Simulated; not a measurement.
# PaBr3 (BiF3 type): from the first guess to the electronic structure, part 2 of 2

What volume does PaBr3 (BiF3 type) take, and is it a metal or an insulator at this level? The pressure is brought towards zero step by step, and the electronic structure follows. This structure was made by substitution into a known type, so it needn't be the compound's stable form.

DFT PBEsol, scalar-relativistic, plane waves, PAW. Earlier steps stand in the parts before.

### Step 4. Stepping to 24.050 Å³/atom

File input.yaml:

```yaml
crystal:
  lattice:
    - [0.0, 3.6367780178, 3.6367780178]
    - [3.6367780178, 0.0, 3.6367780178]
    - [3.6367780178, 3.6367780178, 0.0]
  atoms:
    - { symbol: Pa, position: [0.0, 0.0, 0.0], spin: 1.85 }
    - { symbol: Br, position: [0.5, 0.5, 0.5] }
    - { symbol: Br, position: [0.25, 0.25, 0.25] }
    - { symbol: Br, position: [0.75, 0.75, 0.75] }
basis:
  ecutwfc: 420
  ecutrho_ratio: 4
kpoints:
  mp_grid: { grid: [8, 8, 8] }
hamiltonian:
  xc: pbesol
scf:
  occupations: { method: gaussian, width: 0.05 }
output:
  forces: true
  stress: true
  eigenvalues: true
  populations: true
magnetization:
  spin_polarized: true
```

Log:

```text
Warning: RAYON_NUM_THREADS=4 ignored (pool sized by the plan → 4); use --threads N
Pa: projections on atomic orbitals take those of the free atom [Xe 4f14 5d10] 5f2 6s2 6p6 6d1 7s2, of charge +0.00 (hamiltonian.pseudopotentials.projection_atoms); the dataset's partial waves leave at most 6.5e-5 of an orbital's norm unspanned inside its sphere
band count auto-derived: 27 (N_el = 34.0; filled up to band 17; 22 by the electrons, moments and atoms)
[... 7 set-up lines as earlier in the session ...]
Crystal: 4 atoms, lattice volume = 96.201 Å³
Basis set: ecut = 420 eV, 1893 PW (Γ), exchange–correlation on 72×72×72 points (8 copies of the dense FFT grid, shifted against one another)
Bands: 27, of which v1, the nominal top of the filled ones, is band 17 counted from 1 (16 counted from 0)
[... 2 set-up lines as earlier in the session ...]
Magnetic group: BNS 225.116 (UNI 1618), of the structure as read, at distance tolerance 4.6e-5 Å
k-points: 29 of 512
[... 8 set-up lines as earlier in the session ...]
Starting moments: Σ|m| = 1.85 μB on 1 of 4 sites
[... 2 set-up lines as earlier in the session ...]
SCF iter   1: F=—  HF=-21679.059110 eV  |F-HF|=—  |Δ(HF+E_count)|=         —  Δρ=1.59e-2 (↑1.59e-2 ↓1.31e-2)  dr2=1.44e0  dr2_m=1.16e-2  M=1.650 μB ∫|m|=1.851 μB  β_m=0.30  ethr=3.10e-3  ⟨swp⟩=6.2  Hψ=7108  notcnv=0
Mixer restart at iter 1: flushing history
preconditioner: auto → Kerker (q_TF=auto, 2.294 Å⁻¹)  [metal: Δε(μ)=0.010 eV  Ē_g=7.893 eV  σ=0.050 eV  W_gap=0.11  n_scr=14 (ndim 8)  ℏωp=19.3 eV  f_vac=0.000  D(μ)=14.75/eV (n_scr^D=258)]
spin=Collinear: Kerker preconditioning applied to the charge; magnetization (m = ρ↑ − ρ↓) channel mixes plain (no charge-response kernel on spin).
SCF iter   2: F=—  HF=-21679.146274 eV  |F-HF|=—  |Δ(HF+E_count)|=   8.72e-2  Δρ=1.30e-2 (↑1.30e-2 ↓8.91e-3)  dr2=7.92e-1  dr2_m=1.24e-2  M=1.707 μB ∫|m|=1.896 μB  β_m=0.65  ethr=3.10e-3  ⟨swp⟩=2.0  Hψ=2385  notcnv=0  defer=126
SCF iter   3: F=—  HF=-21679.573758 eV  |F-HF|=—  |Δ(HF+E_count)|=   4.27e-1  Δρ=7.63e-3 (↑7.63e-3 ↓2.16e-3)  dr2=1.12e-1  dr2_m=8.66e-3  M=1.789 μB ∫|m|=1.972 μB  β_m=0.82  ethr=2.33e-3  ⟨swp⟩=2.6  Hψ=3038  notcnv=0  defer=138
SCF iter   4: F=—  HF=-21679.659911 eV  |F-HF|=—  |Δ(HF+E_count)|=   8.62e-2  Δρ=2.01e-3 (↑2.01e-3 ↓1.40e-3)  dr2=5.39e-3  dr2_m=9.56e-4  M=1.920 μB ∫|m|=2.063 μB  β_m=0.85  ethr=3.31e-4  ⟨swp⟩=3.6  Hψ=3765  notcnv=0  defer=139
SCF iter   5: F=—  HF=-21679.667630 eV  |F-HF|=—  |Δ(HF+E_count)|=   7.72e-3  Δρ=4.15e-4 (↑4.15e-4 ↓3.94e-4)  dr2=6.10e-4  dr2_m=1.61e-5  M=1.909 μB ∫|m|=2.064 μB  β_m=0.93  ethr=1.59e-5  ⟨swp⟩=2.1  Hψ=3232  notcnv=0  defer=138
SCF iter   6: F=—  HF=-21679.668010 eV  |F-HF|=—  |Δ(HF+E_count)|=   3.80e-4  Δρ=1.95e-4 (↑1.95e-4 ↓1.03e-4)  dr2=5.22e-5  dr2_m=8.85e-6  M=1.908 μB ∫|m|=2.068 μB  β_m=0.96  ethr=1.80e-6  ⟨swp⟩=2.2  Hψ=2417  notcnv=0  defer=138
SCF iter   7: F=—  HF=-21679.668112 eV  |F-HF|=—  |Δ(HF+E_count)|=   1.02e-4  Δρ=8.31e-5 (↑8.31e-5 ↓1.87e-5)  dr2=5.68e-6  dr2_m=1.83e-6  M=1.906 μB ∫|m|=2.068 μB  β_m=0.90  ethr=1.53e-7  ⟨swp⟩=2.0  Hψ=2658  notcnv=0  defer=138
SCF iter   8: F=—  HF=-21679.668122 eV  |F-HF|=—  |Δ(HF+E_count)|=   9.97e-6  Δρ=1.42e-5 (↑1.42e-5 ↓5.75e-6)  dr2=1.78e-7  dr2_m=5.65e-8  M=1.906 μB ∫|m|=2.068 μB  β_m=0.95  ethr=1.67e-8  ⟨swp⟩=2.1  Hψ=2587  notcnv=0  defer=138
SCF iter   9: F=—  HF=-21679.668123 eV  |F-HF|=—  |Δ(HF+E_count)|=   4.67e-7  Δρ=3.51e-6 (↑3.51e-6 ↓1.36e-6)  dr2=1.77e-8  dr2_m=2.59e-9  M=1.907 μB ∫|m|=2.068 μB  β_m=0.97  ethr=5.22e-10  ⟨swp⟩=2.0  Hψ=2598  notcnv=0  defer=138
SCF iter  10: F=-21679.668123 eV  HF=-21679.668123 eV  |F-HF|=2.75e-9  |Δ(HF+E_count)|=   3.13e-8  Δρ=1.91e-6 (↑1.91e-6 ↓2.40e-7)  dr2=4.45e-9  dr2_m=7.79e-10  M=1.907 μB ∫|m|=2.068 μB  ethr=5.21e-11  ⟨swp⟩=9.0  Hψ=7415  notcnv=0
SCF 1 converged in 10 iterations: F = -21679.668123 eV  dr2 = 4.45e-9
SCF converged after 10 iterations
Magnetization: 1.9065 μB (17.9533 up, 16.0467 down)
Absolute magnetization: 2.0676 μB (∫|ρ↑−ρ↓|, with the PAW one-centre terms)
Spin contamination: 0.0067 ħ² per cell (⟨S²⟩ above its minimum at these occupations)
Per-site moments (μB) at R_I (Å): [(1.653053403401096, 1.2991861374275913), (-0.03006768156894045, 1.2991861374275913), (-0.009576913549068262, 1.2991861374275915), (-0.009576913549068082, 1.2991861374275913)]
Free energy (F): -21679.668123 eV
Harris-Foulkes:  -21679.668123 eV  (|F-HF|=2.75e-9)
Internal energy: -21679.651878 eV  (E = F + TS)
E sigma→0 (E₀):  -21679.660000 eV
Entropy (-TS):   -0.016245 eV (-4.061 meV/atom)
Fermi energy:    11.767338 eV
--- Per-component energies (eV) ---
  E_band       = 9.726326
  E_kinetic    = 647.078015
  E_local      = -887.965869  (includes V_loc(G=0)·N_el)
  E_nonlocal   = 425.928938
  E_hartree    = 231.619915
  E_xc         = -1012.862294
  E_vxc        = -483.422504  (∫ρ·V_xc dr)
  E_paw        = -18903.191845  (= ΣΔE_a)
  E_vpaw       = -155.133635  (= ΣTr[D̂ρ^β])
  E_aug_tail   = 0.000001  (compensation charges beyond the density's cutoff)
  E_ewald      = -2180.693313
  E_core_change = 0.434573  (= ΣΔE_core)
  E_smearing   = -0.016245  (= −TS)
  E_closure    = 0.000000  (closes the sum)
  Σ components = -21679.668123   (vs F -21679.668123, Δ=0.00e0)
--- Forces (eV/Å), atoms counted from 1 ---
  atom   1  Pa    -0.00000000     0.00000000     0.00000000
  atom   2  Br     0.00000000    -0.00000000     0.00000000
  atom   3  Br     0.00000000    -0.00000000     0.00000000
  atom   4  Br     0.00000000     0.00000000     0.00000000
  max |Σ_I F_I| component: 1.85e-17 eV/Å
--- Stress (GPa, compression-positive) ---
        0.053157      -0.000000       0.000000
        0.000000       0.053157      -0.000000
        0.000000      -0.000000       0.053157
  P = ⅓ Tr σ = 0.0532 GPa (0.532 kbar)
--- Band table (eV; the first three rows and the last of 58) ---
  k-point 0 ↑: bands = ["-31.2389", "-7.9691", "-7.9691", "-7.9691", "-6.2623", "-4.7898", "-3.5024", "5.0005", "5.0005", "5.0005", "6.1283", "6.1283", "6.1283", "8.9366", "8.9366", "8.9366", "11.0518", "11.0518", "11.8028", "11.8028", "11.8028", "12.3395", "12.4186", "12.4186", "12.4186", "13.1539", "15.7526"]
  k-point 1 ↑: bands = ["-31.2386", "-8.0435", "-7.9718", "-7.9718", "-6.1115", "-4.8292", "-3.5682", "4.9743", "5.0015", "5.0015", "6.1262", "6.1262", "6.5854", "8.3868", "8.8953", "8.8953", "11.2699", "11.2699", "11.8045", "11.8199", "11.8199", "12.3356", "12.3793", "12.4638", "12.4638", "13.7323", "15.5131"]
  k-point 2 ↑: bands = ["-31.2381", "-8.1882", "-7.9783", "-7.9783", "-5.7751", "-4.9103", "-3.7375", "4.9600", "4.9600", "5.1473", "6.2145", "6.2145", "6.8558", "8.1712", "8.7616", "8.7616", "11.5972", "11.5972", "11.8085", "11.9576", "11.9576", "12.2905", "12.3428", "12.7258", "12.7258", "14.2448", "14.8904"]
  k-point 28 ↓: bands = ["-30.3013", "-7.4971", "-7.4971", "-7.2515", "-4.8896", "-4.8896", "-4.3555", "3.9839", "5.6549", "5.6549", "6.1154", "7.3760", "7.5703", "8.6955", "8.6955", "8.8140", "12.5791", "12.7343", "12.7343", "12.8771", "12.9216", "12.9216", "13.0280", "13.1565", "13.5347", "14.0105", "14.0105"]
--- Löwdin populations: 4 sites ---
  site symbol       q [e]    m [muB]
     0     Pa     12.8167     1.9945
     1     Br      7.2192    -0.0401
     2     Br      6.8982    -0.0381
     3     Br      6.8982    -0.0381
  spilling = 0.004933 (of n_electrons = 34.000000)
```

It took 5.2 s on 4 threads of an x86-64 CPU, shared host; peak memory 0.54 GiB.

Read off: volume 24.050 Å³/atom, pressure 0.05 GPa, a metal on this mesh, moments in the atoms' spheres Pa 1.65 μB.

### Step 5. The way to zero pressure

| step | level | mesh | relaxed | volume (Å³/atom) | pressure (GPa) |
| --- | --- | --- | --- | --- | --- |
| 2 | PBEsol | 8×8×8 | nothing | 24.698 | -1.32 |
| 3 | PBEsol | 8×8×8 | nothing | 24.480 | -0.90 |
| 4 | PBEsol | 8×8×8 | nothing | 24.050 | 0.05 |

The cell before and after:

| cell as typed | before | after | change |
| --- | --- | --- | --- |
| a (Å) | 5.189 | 5.143 | -0.9 % |
| b (Å) | 5.189 | 5.143 | -0.9 % |
| c (Å) | 5.189 | 5.143 | -0.9 % |
| volume (Å³/atom) | 24.698 | 24.050 | -2.6 % |
| shortest distance (Å) | 3.178 | 3.150 | -0.9 % |
| space group | Fm-3m | Fm-3m | same |

### Step 6. A single point with the electronic structure

File input.yaml:

```yaml
crystal:
  lattice:
    - [0.0, 3.6367780178, 3.6367780178]
    - [3.6367780178, 0.0, 3.6367780178]
    - [3.6367780178, 3.6367780178, 0.0]
  atoms:
    - { symbol: Pa, position: [0.0, 0.0, 0.0], spin: 1.82 }
    - { symbol: Br, position: [0.5, 0.5, 0.5] }
    - { symbol: Br, position: [0.25, 0.25, 0.25] }
    - { symbol: Br, position: [0.75, 0.75, 0.75] }
basis:
  ecutwfc: 420
  ecutrho_ratio: 4
kpoints:
  mp_grid: { grid: [8, 8, 8] }
  band_path:
    path:
      - [[0.0, 0.0, 0.0], [0.5, 0.0, 0.5], [0.625, 0.25, 0.625]]
      - [[0.375, 0.375, 0.75], [0.0, 0.0, 0.0], [0.5, 0.5, 0.5], [0.5, 0.25, 0.75], [0.5, 0.0, 0.5]]
    npoints: 14
hamiltonian:
  xc: pbesol
scf:
  occupations: { method: gaussian, width: 0.05 }
  lower_state_search: "off"
  n_extra_bands: 20
output:
  forces: true
  stress: true
  eigenvalues: true
  populations: true
  hubbard: { sites: [{ species: Pa, l: f }] }
  dos: { projected: true, de: 0.02, nscf_kmesh: { grid: [12, 12, 12] } }
  bader: false
magnetization:
  spin_polarized: true
checkpoint:
  read: start.run
  write: ck
  compress: false
  write_wavefunctions: false
  write_every: 100000
```

The run starts from a saved state of the same cell, the folder start.run.

Log:

```text
Warning: checkpoint.read: spin seed differs: saved 53a9498d027d…, current 9561493ab00f…; the loaded state replaces the seed-built initial guess (but the starting_ns of a DFT+U solve that opens without the state's occupation matrices), so the run may converge into the producing seed's basin, or, where the symmetry group that follows from this deck's starting moments and starting_ns does not hold the saved magnetisation, lose that magnetisation at its first build. Where atoms have moved since the state was saved, this difference can also decide whether moments are moved with them. A self-consistent run of this deck without the state starts from its starting moments and, under a DFT+U term, its starting_ns
Warning: RAYON_NUM_THREADS=4 ignored (pool sized by the plan → 4); use --threads N
Pa: projections on atomic orbitals take those of the free atom [Xe 4f14 5d10] 5f2 6s2 6p6 6d1 7s2, of charge +0.00 (hamiltonian.pseudopotentials.projection_atoms); the dataset's partial waves leave at most 6.5e-5 of an orbital's norm unspanned inside its sphere
scf.n_extra_bands = 20 over 17 filled bands (N_el = 34.0): the run solves 37 bands
[... 7 set-up lines as earlier in the session ...]
Crystal: 4 atoms, lattice volume = 96.201 Å³
Basis set: ecut = 420 eV, 1893 PW (Γ), exchange–correlation on 72×72×72 points (8 copies of the dense FFT grid, shifted against one another)
Bands: 37, of which v1, the nominal top of the filled ones, is band 17 counted from 1 (16 counted from 0)
[... 2 set-up lines as earlier in the session ...]
Magnetic group: BNS 225.116 (UNI 1618), of the structure as read, at distance tolerance 4.6e-5 Å
k-points: 29 of 512
[... 7 set-up lines as earlier in the session ...]
Initial density: read from a saved state, or passed on in memory by an earlier SCF of this step, an earlier step, the calling program or the single point that the run made first
Stability of the state it starts from, as read at its close in the collinear treatment: not read negative (Ritz values of 1 − χ₀K, real part plus size of imaginary part, from 0.68 to 0.83, by its mixing steps under the symmetry group of the SCF that read it); its run was given moments
Starting moments: Σ|m| = 1.82 μB on 1 of 4 sites; this step starts from the density that it was given
[... 2 set-up lines as earlier in the session ...]
iter 1 solved again at ethr=3.10e-7 eV; its pass at ethr=3.10e-3 eV (dr2=1.05e-4 eV) is discarded
SCF iter   1: F=—  HF=-21679.668122 eV  |F-HF|=—  |Δ(HF+E_count)|=         —  Δρ=1.61e-6 (↑1.61e-6 ↓5.04e-7)  dr2=2.77e-9  dr2_m=6.98e-10  M=1.907 μB ∫|m|=2.068 μB  β_m=0.30  ethr=3.10e-7  ⟨swp⟩=3.6  Hψ=17603  notcnv=0
eigensolver tolerance schedule: the retry pair's looser diagonalisation over-reported the residual by 38045.02 of it (diagonalisation noise at an unbounded share of the residual, at the tolerance the schedule requests for it); recorded, not acted on — ethr = c·dr2/N_el stays at c = 1.0e-1
preconditioner: auto → Kerker (q_TF=auto, 2.294 Å⁻¹)  [metal: Δε(μ)=0.010 eV  Ē_g=13.789 eV  σ=0.050 eV  W_gap=0.11  n_scr=14 (ndim 8)  ℏωp=21.4 eV  f_vac=0.000  D(μ)=13.00/eV (n_scr^D=180)]
spin=Collinear: Kerker preconditioning applied to the charge; magnetization (m = ρ↑ − ρ↓) channel mixes plain (no charge-response kernel on spin).
SCF iter   2: F=—  HF=-21679.668123 eV  |F-HF|=—  |Δ(HF+E_count)|=   1.04e-6  Δρ=1.30e-6 (↑1.30e-6 ↓2.50e-7)  dr2=2.15e-9  dr2_m=3.17e-10  M=1.907 μB ∫|m|=2.068 μB  β_m=0.65  ethr=8.15e-12  ⟨swp⟩=8.8  Hψ=10014  notcnv=0
SCF iter   3: F=-21679.668123 eV  HF=-21679.668123 eV  |F-HF|=5.46e-11  |Δ(HF+E_count)|=  1.93e-10  Δρ=3.42e-7 (↑3.42e-7 ↓1.41e-7)  dr2=1.65e-10  dr2_m=2.58e-11  M=1.907 μB ∫|m|=2.068 μB  ethr=6.32e-12  ⟨swp⟩=1.0  Hψ=5159  notcnv=0
SCF 1 converged in 3 iterations: F = -21679.668123 eV  dr2 = 1.65e-10
NSCF: frozen V_eff on 86 k-points
NSCF: frozen V_eff on 72 k-points
SCF converged after 3 iterations
Magnetization: 1.9065 μB (17.9533 up, 16.0467 down)
Absolute magnetization: 2.0676 μB (∫|ρ↑−ρ↓|, with the PAW one-centre terms)
Spin contamination: 0.0067 ħ² per cell (⟨S²⟩ above its minimum at these occupations)
Per-site moments (μB) at R_I (Å): [(1.6530658558564593, 1.2991861374275913), (-0.03006927966514378, 1.2991861374275913), (-0.009578147121175416, 1.2991861374275915), (-0.009578147121175211, 1.2991861374275913)]
Free energy (F): -21679.668123 eV
Harris-Foulkes:  -21679.668123 eV  (|F-HF|=5.46e-11)
Internal energy: -21679.651877 eV  (E = F + TS)
E sigma→0 (E₀):  -21679.660000 eV
Entropy (-TS):   -0.016245 eV (-4.061 meV/atom)
Fermi energy:    11.767290 eV
--- Per-component energies (eV) ---
  E_band       = 9.725897
  E_kinetic    = 647.078240
  E_local      = -887.967755  (includes V_loc(G=0)·N_el)
  E_nonlocal   = 425.930027
  E_hartree    = 231.620998
  E_xc         = -1012.862209
  E_vxc        = -483.422381  (∫ρ·V_xc dr)
  E_paw        = -18903.192441  (= ΣΔE_a)
  E_vpaw       = -155.134083  (= ΣTr[D̂ρ^β])
  E_aug_tail   = 0.000001  (compensation charges beyond the density's cutoff)
  E_ewald      = -2180.693313
  E_core_change = 0.434573  (= ΣΔE_core)
  E_smearing   = -0.016245  (= −TS)
  E_closure    = 0.000000  (closes the sum)
  Σ components = -21679.668123   (vs F -21679.668123, Δ=0.00e0)
--- Forces (eV/Å), atoms counted from 1 ---
  atom   1  Pa     0.00000000    -0.00000000     0.00000000
  atom   2  Br     0.00000000     0.00000000     0.00000000
  atom   3  Br    -0.00000000    -0.00000000     0.00000000
  atom   4  Br    -0.00000000    -0.00000000     0.00000000
  max |Σ_I F_I| component: 3.24e-17 eV/Å
--- Stress (GPa, compression-positive) ---
        0.053205      -0.000000      -0.000000
       -0.000000       0.053205      -0.000000
       -0.000000      -0.000000       0.053205
  P = ⅓ Tr σ = 0.0532 GPa (0.532 kbar)
--- Band table (eV; the first three rows and the last of 58) ---
  k-point 0 ↑: bands = ["-31.2389", "-7.9691", "-7.9691", "-7.9691", "-6.2623", "-4.7898", "-3.5024", "5.0005", "5.0005", "5.0005", "6.1283", "6.1283", "6.1283", "8.9366", "8.9366", "8.9366", "11.0518", "11.0518", "11.8028", "11.8028", "11.8028", "12.3395", "12.4186", "12.4186", "12.4186", "13.1538", "15.7526", "15.7526", "15.7526", "19.3422", "19.3422", "19.3422", "20.4312", "20.4312", "21.6162", "21.6162", "21.6162"]
  k-point 1 ↑: bands = ["-31.2387", "-8.0435", "-7.9718", "-7.9718", "-6.1115", "-4.8292", "-3.5682", "4.9744", "5.0015", "5.0015", "6.1262", "6.1262", "6.5854", "8.3868", "8.8953", "8.8953", "11.2698", "11.2698", "11.8044", "11.8198", "11.8198", "12.3355", "12.3792", "12.4638", "12.4638", "13.7322", "15.5131", "15.6162", "15.6162", "18.8879", "18.9170", "18.9170", "20.4354", "20.4354", "21.6061", "21.6061", "21.8469"]
  k-point 2 ↑: bands = ["-31.2381", "-8.1882", "-7.9783", "-7.9783", "-5.7752", "-4.9103", "-3.7375", "4.9600", "4.9600", "5.1473", "6.2145", "6.2145", "6.8558", "8.1712", "8.7616", "8.7616", "11.5971", "11.5971", "11.8085", "11.9575", "11.9575", "12.2904", "12.3427", "12.7258", "12.7258", "14.2448", "14.8904", "15.2925", "15.2925", "18.2491", "18.2491", "18.9286", "19.8981", "19.8981", "21.7407", "21.7991", "21.7991"]
  k-point 28 ↓: bands = ["-30.3014", "-7.4972", "-7.4972", "-7.2515", "-4.8896", "-4.8896", "-4.3555", "3.9839", "5.6549", "5.6549", "6.1154", "7.3760", "7.5703", "8.6955", "8.6955", "8.8140", "12.5791", "12.7342", "12.7342", "12.8771", "12.9216", "12.9216", "13.0280", "13.1565", "13.5347", "14.0105", "14.0105", "14.4918", "15.8188", "17.7972", "17.7972", "19.5766", "19.8802", "19.8802", "20.1363", "21.3213", "22.5991"]
--- Löwdin populations: 4 sites ---
  site symbol       q [e]    m [muB]
     0     Pa     12.8167     1.9945
     1     Br      7.2192    -0.0401
     2     Br      6.8982    -0.0382
     3     Br      6.8982    -0.0382
  spilling = 0.004933 (of n_electrons = 34.000000)
--- Occupation matrices: 1 shell (Löwdin-built; ε = 2.00e-2, provisional) ---
  Pa0 f_5F: site group Oh (m-3m)
  Pa0 f_5F up     Tr n = 1.9863  λ = 0.076 0.082 0.082 0.082 0.554 0.554 0.554  [4× z3 0.25 (T1u 0.75) T1u(0.75) | 3× z(x2-y2) 0.33 (T2u 1.00) T2u(1.00)]
  Pa0 f_5F dn     Tr n = 0.2076  λ = 0.013 0.013 0.013 0.035 0.035 0.035 0.066  [3× z(x2-y2) 0.33 (T2u 1.00) T2u(1.00) | 3× z3 0.33 (T1u 1.00) T1u(1.00) | xyz 1.00 (A2u 1.00) A2u(1.00)]
  Tr n, λ and their labels are of the run-group-symmetrised matrices; stabiliser: 48 of 96 elements of G0×{1,Θ} (closed), max defect 1.4e-15 at τ = 4.2e-3
```

It took 11 s on 4 threads of an x86-64 CPU, shared host; peak memory 0.64 GiB.

Result: volume 24.050 Å³/atom, pressure 0.05 GPa, a metal on this mesh, moments in the atoms' spheres Pa 1.65 μB.

Levels next to the Fermi level at the named points, in eV from the Fermi level:

| point | filled | empty |
| --- | --- | --- |
| Γ ↑ | -2.83 -0.71 -0.71 | 0.04 0.04 0.04 |
| X ↑ | -2.56 -2.56 -0.37 | 0.06 0.07 0.07 |
| U ↑ | -2.70 -0.20 -0.09 | 0.05 0.20 0.40 |
| K ↑ | -2.70 -0.20 -0.09 | 0.05 0.20 0.40 |
| L ↑ | -2.64 -0.06 -0.06 | 0.05 0.17 0.37 |
| W ↑ | -0.09 -0.09 -0.01 | 0.18 0.44 0.44 |
| Γ ↓ | -2.80 -0.32 -0.32 | 1.11 1.24 1.24 |
| X ↓ | -4.03 -2.52 -2.52 | 0.46 0.69 1.03 |
| U ↓ | -3.11 -2.90 -2.65 | 0.74 0.90 0.94 |
| K ↓ | -3.11 -2.90 -2.65 | 0.74 0.90 0.94 |
| L ↓ | -3.25 -3.25 -2.64 | 0.79 0.85 0.85 |
| W ↓ | -3.07 -3.07 -2.95 | 0.81 0.97 0.97 |

Bands that cross the Fermi level on the path (counted from 0), with the number of crossings: 17 ↑: 3, 18 ↑: 4, 16 ↓: 3, 17 ↓: 3.

Counts of states by energy window, in eV from the Fermi level:

| from | to | up | down | Br 4p | Pa 5f | Pa 6d |
| --- | --- | --- | --- | --- | --- | --- |
| -7 | -6 | 2.17 | 2.20 | 3.61 | 0.04 | 0.53 |
| -6 | -5 | 1.67 | 1.66 | 2.80 | 0.07 | 0.27 |
| -5 | -4 | 1.48 | 1.57 | 2.68 | 0.10 | 0.19 |
| -4 | -3 | 1.17 | 0.95 | 1.79 | 0.05 | 0.19 |
| -3 | -2 | 1.82 | 2.04 | 3.39 | 0.15 | 0.22 |
| -2 | -1 | 0.00 | 0.00 | 0.00 | 0.00 | 0.00 |
| -1 | 0 | 1.36 | 0.03 | 0.01 | 1.17 | 0.17 |
| 0 | 1 | 6.28 | 2.05 | 0.20 | 6.91 | 0.94 |
| 1 | 2 | 2.07 | 6.57 | 0.53 | 5.24 | 2.41 |
| 2 | 3 | 1.72 | 2.11 | 0.65 | 0.08 | 2.60 |
| 3 | 4 | 1.51 | 1.82 | 0.71 | 0.06 | 1.31 |
| 4 | 5 | 0.08 | 0.43 | 0.11 | 0.01 | 0.17 |
| 5 | 6 | 0.77 | 0.44 | 0.02 | 0.01 | 0.02 |

The projection uses the shells of the potentials' files: it has no valence p orbitals on Pa, so such weight is missing from the shares.

The shells' filling, with natural orbitals sorted by occupation:

| shell | channel | electrons | over 0.8 | 0.2 to 0.8 | under 0.2 |
| --- | --- | --- | --- | --- | --- |
| Pa 5f (atom 1) | up | 1.99 | 0 | 3 | 4 |
| Pa 5f (atom 1) | down | 0.21 | 0 | 0 | 7 |

Spin moments on the atoms, as numbers (put along z; the direction is arbitrary without spin–orbit coupling):

| atom | x (μB) | y (μB) | z (μB) |
| --- | --- | --- | --- |
| Pa1 | 0.00 | 0.00 | 1.65 |

### Step 7. Results

What follows sums up all 2 parts. Changes of volume or cell count from the first structure of part 1.

| quantity | value |
| --- | --- |
| space group | Fm-3m (No. 225) |
| conventional cell | a = 7.274 Å, b = 7.274 Å, c = 7.274 Å, α = 90.00°, β = 90.00°, γ = 90.00° |
| volume | 24.050 Å³/atom |
| pressure | 0.05 GPa |
| gap | none (metal) |
| states at the Fermi level | about 5.6 (mean within 0.5 eV; 9.1 at the level itself) per eV per cell |
| spin moments in spheres | Pa 1.65 μB |

What this shows: From the first run shown, the volume went from 24.70 to 24.05 Å³/atom (-2.6 %) in 3 runs, where the pressure is zero within 0.05 GPa. Only this one magnetic order is considered here. Bands cross the Fermi level, so it is a metal at this level; the largest share of the states at the Fermi level is Pa 5f (91 % of the projected weight). No U or exact exchange acts on the open f shell of Pa, so the metal found here may be the functional's error. Spin–orbit coupling is left out, though the cell holds Pa; in elements this heavy it can shift levels and gaps by tenths of an eV.
